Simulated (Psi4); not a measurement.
# BSiH3ClO (SMILES [SiH3]O[B]Cl): UCCSD/cc-pVDZ

What is the vertical ionisation energy of BSiH3ClO at UCCSD/cc-pVDZ? 

Program for the calculation: Psi4 1.11.

### Step 1. The structure to begin with

The species is BSiH3ClO (7 atoms), meant as a doublet with charge 0. As SMILES, `[SiH3]O[B]Cl`. The coordinates come from a PBE0-D4/def2-TZVP relaxation. This is one conformer, not always the lowest.

Bond lengths: Si1–O2 1.667 Å, O2–B3 1.324 Å, B3–Cl4 1.747 Å, Si1–H5 1.480 Å, Si1–H6 1.482 Å, Si1–H7 1.480 Å. Angles: Si1–O2–B3 133.9°, O2–B3–Cl4 123.5°, O2–Si1–H5 107.1°, O2–Si1–H6 109.9°, O2–Si1–H7 107.2°, H5–Si1–H6 110.9°, H5–Si1–H7 110.6°, H6–Si1–H7 110.9°.

### Step 2. The energy at UCCSD/cc-pVDZ

bclh3osi.xyz reads:

```xyz
7
BClH3OSi
Si    -0.573000     0.775400     0.374800
O      0.044900    -0.648400    -0.233600
B      1.256200    -1.042100    -0.596600
Cl     1.605000    -2.636800    -1.219100
H     -1.201300     0.456800     1.676100
H      0.515600     1.766600     0.541200
H     -1.586300     1.260400    -0.588400
```

calc.py reads:

```python
import psi4

psi4.set_memory(2200000000)
psi4.set_num_threads(1)
psi4.core.set_output_file('run.log', False)

with open('bclh3osi.xyz') as f:
    atoms = ''.join(f.readlines()[2:])
geom = psi4.geometry('0 2\n' + atoms + 'symmetry c1')

psi4.set_options({
    'reference': 'uhf',
    'puream': True,
    'e_convergence': 1e-09,
    'd_convergence': 1e-08,
    'scf_type': 'pk',
    'num_frozen_docc': 12,
    'maxiter': 100,
})

result = psi4.energy("ccsd/cc-pVDZ", molecule=geom)
print(f'ccsd/cc-pVDZ energy: {result:.10f} Eh')
for k, v in sorted(psi4.core.scalar_variables().items()):
    print(f'{k:45s} {v:18.10f}')
```

On the command line:

```sh
$ python calc.py
```

run.log:

```text
[...]
  Running in c1 symmetry.
[...]
  Nuclear repulsion =  174.532067006571907
[...]
  Multiplicity = 2
[...]
  Nalpha       = 24
  Nbeta        = 23
[...]
    Number of basis functions: 79
[...]
   @UHF iter   1:  -849.71243406352824   -7.20464e-01   5.10333e-03 ADIIS/DIIS
[...]
   @UHF iter  14:  -849.80098784241659   -2.72848e-12   4.83363e-09 DIIS
[...]
   @S^2 Observed:                7.543569332E-01
[...]
    Orbital Energies [Eh]
    ---------------------
    Alpha Occupied:
       1A   -104.827577     2A    -68.836478     3A    -20.598036
       4A    -10.556477     5A     -8.025122     6A     -8.020767
       7A     -8.020598     8A     -7.712227     9A     -6.181323
      10A     -4.288764    11A     -4.287023    12A     -4.286914
      13A     -1.400560    14A     -1.114030    15A     -0.821190
      16A     -0.686296    17A     -0.632503    18A     -0.605932
      19A     -0.602567    20A     -0.497987    21A     -0.495261
      22A     -0.474643    23A     -0.464401    24A     -0.346341
    Alpha Virtual:
      25A      0.116480    26A      0.133685    27A      0.184597
[...]
  @UHF Final Energy:  -849.80098784241659
   => Energetics <=
    Nuclear Repulsion Energy =            174.5320670065719071
    One-Electron Energy =               -1521.6021161003509405
    Two-Electron Energy =                 497.2690612513625297
    Total Energy =                       -849.8009878424165890
  UHF NO Occupations:
  HONO-2 :   22  A 1.9993009
  HONO-1 :   23  A 1.9988536
[...]
 Multipole Moments:
 ------------------------------------------------------------------------------------
     Multipole            Electronic (a.u.)      Nuclear  (a.u.)        Total (a.u.)
 ------------------------------------------------------------------------------------
 L = 1.  Multiply by 2.5417464519 to convert [e a0] to [Debye]
 Dipole X            :          4.9831595           -5.3556156           -0.3724562
 Dipole Y            :         -6.8201600            7.6142246            0.7940646
 Dipole Z            :         -3.2993826            3.6447657            0.3453830
 Magnitude           :                                                    0.9426301
[...]
      * MP2 total energy                      = -850.276309792256029
[...]
      * CCSD total energy                     = -850.316635985486641
```

Standard output:

```text
ccsd/cc-pVDZ energy: -850.3166359855 Eh
CC D1 DIAGNOSTIC                                    0.0000000000
CC D2 DIAGNOSTIC                                    0.0000000000
CC NEW D1 DIAGNOSTIC                                0.0000000000
CC T1 DIAGNOSTIC                                    0.0213953393
CCSD CORRELATION ENERGY                            -0.5156481431
CCSD DOUBLES ENERGY                                -0.5156481431
CCSD ITERATIONS                                    16.0000000000
CCSD OPPOSITE-SPIN CORRELATION ENERGY              -0.4059449632
CCSD SAME-SPIN CORRELATION ENERGY                  -0.1097031799
CCSD SINGLES ENERGY                                -0.0000000000
CCSD TOTAL ENERGY                                -850.3166359855
CURRENT CORRELATION ENERGY                         -0.5156481431
CURRENT ENERGY                                   -850.3166359855
CURRENT REFERENCE ENERGY                         -849.8009878424
DD SOLVATION ENERGY                                 0.0000000000
HF KINETIC ENERGY                                 849.8765720025
HF POTENTIAL ENERGY                             -1699.6775598449
HF TOTAL ENERGY                                  -849.8009878424
HF VIRIAL RATIO                                     1.9999110645
MP2 CORRELATION ENERGY                             -0.4753219498
MP2 DOUBLES ENERGY                                 -0.4753219498
MP2 OPPOSITE-SPIN CORRELATION ENERGY               -0.3575353072
MP2 SAME-SPIN CORRELATION ENERGY                   -0.1177866427
MP2 SINGLES ENERGY                                 -0.0000000000
MP2 TOTAL ENERGY                                 -850.2763097923
NUCLEAR REPULSION ENERGY                          174.5320670066
ONE-ELECTRON ENERGY                             -1521.6021161004
PCM POLARIZATION ENERGY                             0.0000000000
PE ENERGY                                           0.0000000000
SCF ITERATION ENERGY                             -849.8009878424
SCF ITERATIONS                                     14.0000000000
SCF TOTAL ENERGY                                 -849.8009878424
TWO-ELECTRON ENERGY                               497.2690612514
```

Run time: 32 s. Hardware: 1 thread of Intel Xeon 6975P-C (Granite Rapids), shared host; peak memory 0.44 GiB.

### Step 3. The singlet cation at the same level

bclh3osi_ase.py reads:

```python
import numpy as np
from ase.calculators.psi4 import Psi4
from ase import Atoms

atoms = Atoms(['Si', 'O', 'B', 'Cl', 'H', 'H', 'H'], positions=[
    [-0.573000, 0.775400, 0.374800],
    [0.044900, -0.648400, -0.233600],
    [1.256200, -1.042100, -0.596600],
    [1.605000, -2.636800, -1.219100],
    [-1.201300, 0.456800, 1.676100],
    [0.515600, 1.766600, 0.541200],
    [-1.586300, 1.260400, -0.588400],
])
calc = Psi4(atoms=atoms, method='ccsd', basis='cc-pVDZ', memory='2200MB', num_threads=1, charge=1, multiplicity=1, label='bclh3osi', reference='rhf')
calc.psi4.set_options({'puream': True, 'e_convergence': 1e-09, 'd_convergence': 1e-08, 'scf_type': 'pk', 'num_frozen_docc': 12})
atoms.calc = calc

print(f'energy: {atoms.get_potential_energy():.6f} eV')
```

On the command line:

```sh
$ python bclh3osi_ase.py
```

bclh3osi.dat:

```text
[...]
  Running in c1 symmetry.
[...]
  Nuclear repulsion =  174.532067006571907
[...]
  Multiplicity = 1
[...]
  Nalpha       = 23
  Nbeta        = 23
[...]
    Number of basis functions: 79
[...]
   @RHF iter   1:  -849.37646628250343   -3.84496e-01   5.64415e-03 ADIIS/DIIS
[...]
   @RHF iter  13:  -849.49830583854612   -4.09273e-12   3.74519e-09 DIIS
[...]
    Orbital Energies [Eh]
    ---------------------
    Doubly Occupied:
       1A   -105.108907     2A    -69.006372     3A    -20.873413
       4A    -10.833384     5A     -8.300523     6A     -8.297117
       7A     -8.297032     8A     -8.064721     9A     -6.353656
      10A     -4.461724    11A     -4.458505    12A     -4.458231
      13A     -1.658902    14A     -1.368463    15A     -1.061890
      16A     -0.887914    17A     -0.863011    18A     -0.857697
      19A     -0.812658    20A     -0.723160    21A     -0.716001
      22A     -0.661775    23A     -0.649976
[...]
  @RHF Final Energy:  -849.49830583854612
   => Energetics <=
    Nuclear Repulsion Energy =            174.5320670065719071
    One-Electron Energy =               -1510.5106849252711072
    Two-Electron Energy =                 486.4803120801531122
    Total Energy =                       -849.4983058385461163
[...]
 Multipole Moments:
 ------------------------------------------------------------------------------------
     Multipole            Electronic (a.u.)      Nuclear  (a.u.)        Total (a.u.)
 ------------------------------------------------------------------------------------
 L = 1.  Multiply by 2.5417464519 to convert [e a0] to [Debye]
 Dipole X            :          6.1854812           -5.3556156            0.8298656
 Dipole Y            :         -6.9691092            7.6142246            0.6451153
 Dipole Z            :         -3.5736443            3.6447657            0.0711214
 Magnitude           :                                                    1.0535221
[...]
      * MP2 total energy                      = -849.984905622206270
[...]
      * CCSD total energy                     = -850.021799209963774
```

Standard output:

```text
energy: -23130.271307 eV
```

It took 20 s on 1 thread of Intel Xeon 6975P-C (Granite Rapids), shared host; peak memory 0.45 GiB.

### Step 4. Outcome

Level: UCCSD/cc-pVDZ, 12 core orbitals frozen.

| quantity | value |
| --- | --- |
| doublet BSiH3ClO: total energy | -850.31664 Eh |
| doublet BSiH3ClO: HOMO energy (Hartree–Fock orbitals) (highest over α and β) | -9.42 eV |
| doublet BSiH3ClO: LUMO energy (Hartree–Fock orbitals) (lowest over α and β) | 2.56 eV |
| doublet BSiH3ClO: correlation energy (12 core orbitals frozen) | -515.6 mEh |
| doublet BSiH3ClO: ⟨S²⟩ of the reference determinant | 0.754 |
| doublet BSiH3ClO: T1 diagnostic | 0.021 |
| singlet cation: total energy | -850.02180 Eh |
| singlet cation: HOMO energy (Hartree–Fock orbitals) | -17.69 eV |
| singlet cation: LUMO energy (Hartree–Fock orbitals) | -6.93 eV |
| singlet cation: HOMO–LUMO gap (Hartree–Fock orbitals) | 10.76 eV |
| singlet cation: correlation energy (12 core orbitals frozen) | -523.5 mEh |
| singlet cation: T1 diagnostic | 0.021 |
| vertical ionisation energy (to the singlet cation) | 8.023 eV |

**Reading.** Removing an electron at fixed nuclei costs 8.02 eV (185 kcal/mol). Only the singlet of the ionised species was computed; a triplet could lie lower. The T1 diagnostic (singlet cation) of 0.021 is above the customary mark for such species, so a single reference may not serve.
